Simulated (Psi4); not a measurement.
**One shape, several levels: BH2SeCl (SMILES ClB[SeH])**

Aim: a comparison of 4 runs (HF/STO-3G, HF/3-21G, B3LYP/6-31G*, HSE06/def2-SVPD) of BH2SeCl. 

The calculation is run with Psi4 1.11.

### Step 1. Starting point

BH2SeCl has 5 atoms, charge 0, and is taken as a singlet. SMILES: `ClB[SeH]`. The B2–H4 distance was set to 2.138 Å, away from the relaxed value. At this shape a bond of the SMILES string is far longer than usual.

Bond lengths: Cl1–B2 1.743 Å, B2–Se3 1.916 Å, Se3–H5 1.469 Å. Angles: Cl1–B2–Se3 118.9°, B2–Se3–H5 94.6°.

### Step 2. Energy and forces at HF/STO-3G (run 1)

Contents of calc.inp:

```
memory 1600 MB

molecule system {
  0 1
  Cl    -2.565558     0.549196    -0.381419
  B     -0.838958     0.494696    -0.151519
  Se     0.144942     2.138896    -0.125019
  H      0.133400    -1.393500     0.094000
  H      1.447342     1.493896     0.086081
  symmetry c1
  no_reorient
  no_com
}

set {
  basis STO-3G
  puream true
  e_convergence 1e-09
  d_convergence 1e-08
  scf_type pk
}

e_tot = gradient('scf')
```

Started as:

```console
$ psi4 calc.inp calc.out -n 1
```

calc.out:

```text
[...]
  Running in c1 symmetry.
[...]
  Nuclear repulsion =  194.412382545567965
[...]
  Multiplicity = 1
[...]
  Nalpha       = 29
  Nbeta        = 29
[...]
    Number of basis functions: 34
[...]
   @RHF iter   1: -2853.20469851145845   -2.92446e+00   1.66001e-02 ADIIS/DIIS
[...]
   @RHF iter  10: -2853.51379964398484   -8.18545e-12   8.73497e-09 DIIS
[...]
  @RHF Final Energy: -2853.51379964398484
   => Energetics <=
    Nuclear Repulsion Energy =            194.4123825455679651
    One-Electron Energy =               -4375.1280005157204869
    Two-Electron Energy =                1327.2018183261675404
    Total Energy =                      -2853.5137996439848393
[...]
  -Total Gradient:
     Atom            X                  Y                   Z
    ------   -----------------  -----------------  -----------------
       1        0.018110634462     0.008670242173     0.001836196608
       2       -0.072247008813     0.091237696778    -0.015183458987
       3       -0.015620643456     0.021722799638    -0.003402689296
       4        0.058672026290    -0.112087703025     0.014700665682
       5        0.011084991552    -0.009543035479     0.002049285979
[...]
```

Wall time 1.5 s (1 thread of Intel Xeon 6975P-C (Granite Rapids), shared host); peak memory 0.2 GiB.

### Step 3. Energy and forces at HF/3-21G (run 2)

Contents of input.dat:

```
memory 1600 MB

molecule mol {
  0 1
  Cl
  B 1 R2
  Se 2 R3 1 A3
  H 2 R4 1 A4 3 D4
  H 3 R5 2 A5 1 D5

  R2 = 1.742691
  R3 = 1.916287
  A3 = 118.92677
  R4 = 2.138
  A4 = 119.56216
  D4 = 179.9948
  R5 = 1.468616
  A5 = 94.61662
  D5 = 179.9996
  symmetry c1
}

set {
  puream        true
  e_convergence 1e-09
  d_convergence 1e-08
  scf_type      pk
}

energy_value = gradient("hf/3-21G")
```

Started as:

```console
$ psi4 -n 1 input.dat output.dat
```

output.dat:

```text
[...]
  Running in c1 symmetry.
[...]
  Nuclear repulsion =  194.412372986112928
[...]
  Multiplicity = 1
[...]
  Nalpha       = 29
  Nbeta        = 29
[...]
    Number of basis functions: 48
[...]
   @RHF iter   1: -2871.13488622168779   -2.77443e+00   1.33857e-02 ADIIS/DIIS
[...]
   @RHF iter  11: -2871.37744976430849   -1.22782e-11   7.43268e-09 DIIS
[...]
  @RHF Final Energy: -2871.37744976430849
   => Energetics <=
    Nuclear Repulsion Energy =            194.4123729861129277
    One-Electron Energy =               -4384.1894651976508612
    Two-Electron Energy =                1318.3996424472293256
    Total Energy =                      -2871.3774497643084942
[...]
  -Total Gradient:
     Atom            X                  Y                   Z
    ------   -----------------  -----------------  -----------------
       1        0.000001189391    -0.009374522171     0.016447047854
       2       -0.000009947882    -0.062352817018    -0.040959062555
       3        0.000001500910    -0.002106475816    -0.013318908794
       4        0.000007539614     0.069701669571     0.039391385737
       5       -0.000000282032     0.004132145142    -0.001560462153
[...]
```

Run time: 1.7 s. Hardware: 1 thread of Intel Xeon 6975P-C (Granite Rapids), shared host; peak memory 0.2 GiB.

Run 3 isn't shown in full; the table further down has it.

### Step 4. A single-point energy at HSE06/def2-SVPD (run 4)

Contents of bclh2se.xyz:

```xyz
5
BClH2Se
Cl    -2.565558     0.549196    -0.381419
B     -0.838958     0.494696    -0.151519
Se     0.144942     2.138896    -0.125019
H      0.133400    -1.393500     0.094000
H      1.447342     1.493896     0.086081
```

Contents of calc.py:

```python
import psi4

psi4.set_memory(1600000000)
psi4.set_num_threads(1)
psi4.core.set_output_file('run.log', False)

with open('bclh2se.xyz') as f:
    atoms = ''.join(f.readlines()[2:])
geom = psi4.geometry('0 1\n' + atoms + 'symmetry c1')

psi4.set_options({
    'basis': 'def2-SVPD',
    'puream': True,
    'e_convergence': 1e-09,
    'd_convergence': 1e-08,
    'scf_type': 'pk',
    'dft_radial_points': 99,
    'dft_spherical_points': 590,
})

result, w = psi4.energy('HSE06', molecule=geom, return_wfn=True)
psi4.oeprop(w, 'MAYER_INDICES', 'WIBERG_LOWDIN_INDICES', 'MULLIKEN_CHARGES', title='HSE06')
print(f'total energy {result:.8f} hartree = {result * 27.211386:.5f} eV')
```

Started as:

```console
$ python calc.py
```

run.log:

```text
[...]
  Running in c1 symmetry.
[...]
  Nuclear repulsion =  194.412382545567993
[...]
  Multiplicity = 1
[...]
  Nalpha       = 29
  Nbeta        = 29
[...]
    Number of basis functions: 104
[...]
   @RKS iter   1: -2886.12576308828193   -1.85624e+00   1.85652e-02 ADIIS/DIIS
[...]
   @RKS iter  12: -2886.83541217817583   -1.63709e-11   4.67046e-09 DIIS
[...]
  @RKS Final Energy: -2886.83541217817583
   => Energetics <=
    Nuclear Repulsion Energy =            194.4123825455679935
    One-Electron Energy =               -4398.7086508078136831
    Two-Electron Energy =                1408.5684556439396147
    DFT Exchange-Correlation Energy =     -91.1075995598702093
    Empirical Dispersion Energy =           0.0000000000000000
    VV10 Nonlocal Energy =                  0.0000000000000000
    Total Energy =                      -2886.8354121781762842
[...]
 Multipole Moments:
 ------------------------------------------------------------------------------------
     Multipole            Electronic (a.u.)      Nuclear  (a.u.)        Total (a.u.)
 ------------------------------------------------------------------------------------
 L = 1.  Multiply by 2.5417464519 to convert [e a0] to [Debye]
 Dipole X            :          4.8049434           -4.5479031            0.2570402
 Dipole Y            :          8.3112979           -7.7467459            0.5645520
 Dipole Z            :          0.1116232           -0.1131529           -0.0015297
 Magnitude           :                                                    0.6203152
[...]
```

On the terminal:

```text
Memory set to   1.490 GiB by Python driver.
  Threads set to 1 by Python driver.
total energy -2886.83541218 hartree = -78554.79272 eV
```

It took 23 s on 1 thread of Intel Xeon 6975P-C (Granite Rapids), shared host; peak memory 0.79 GiB.

### Step 5. The series

| run | level | task | Cartesian functions | energy (Eh) | dipole moment (D) | HOMO energy (eV) | LUMO energy (eV) | wall time |
| --- | --- | --- | --- | --- | --- | --- | --- | --- |
| 1 | HF/STO-3G | gradient | no | -2853.513800 | 2.08 | -7.51 | 4.98 | 1.5 s |
| 2 | HF/3-21G | gradient | no | -2871.377450 | 1.92 | -9.84 | 1.80 | 1.7 s |
| 3 | B3LYP/6-31G* (Cartesian functions) | energy | yes | -2887.487047 | 1.53 | -7.05 | -1.82 | 7.2 s |
| 4 | HSE06/def2-SVPD | energy | no | -2886.835412 | 1.58 | -7.07 | -2.29 | 23 s |

### Step 6. Results

| quantity | value |
| --- | --- |
| run 4: total energy | -2886.83541 Eh |
| run 4: dipole moment | 1.58 D |
| run 4: HOMO energy | -7.07 eV |
| run 4: LUMO energy | -2.29 eV |
| run 4: HOMO–LUMO gap | 4.78 eV |

In words: The dipole moment (its size) runs from 1.53 D (B3LYP/6-31G*) to 2.08 D (HF/STO-3G). The two ends differ in method and basis. The HOMO–LUMO gap runs from 4.78 eV (HSE06/def2-SVPD) to 12.48 eV (HF/STO-3G). Totals of different functionals can't be ranked against each other. In run 1 the basis is minimal, so the values are rough. All runs together took 33 s, the longest 23 s.
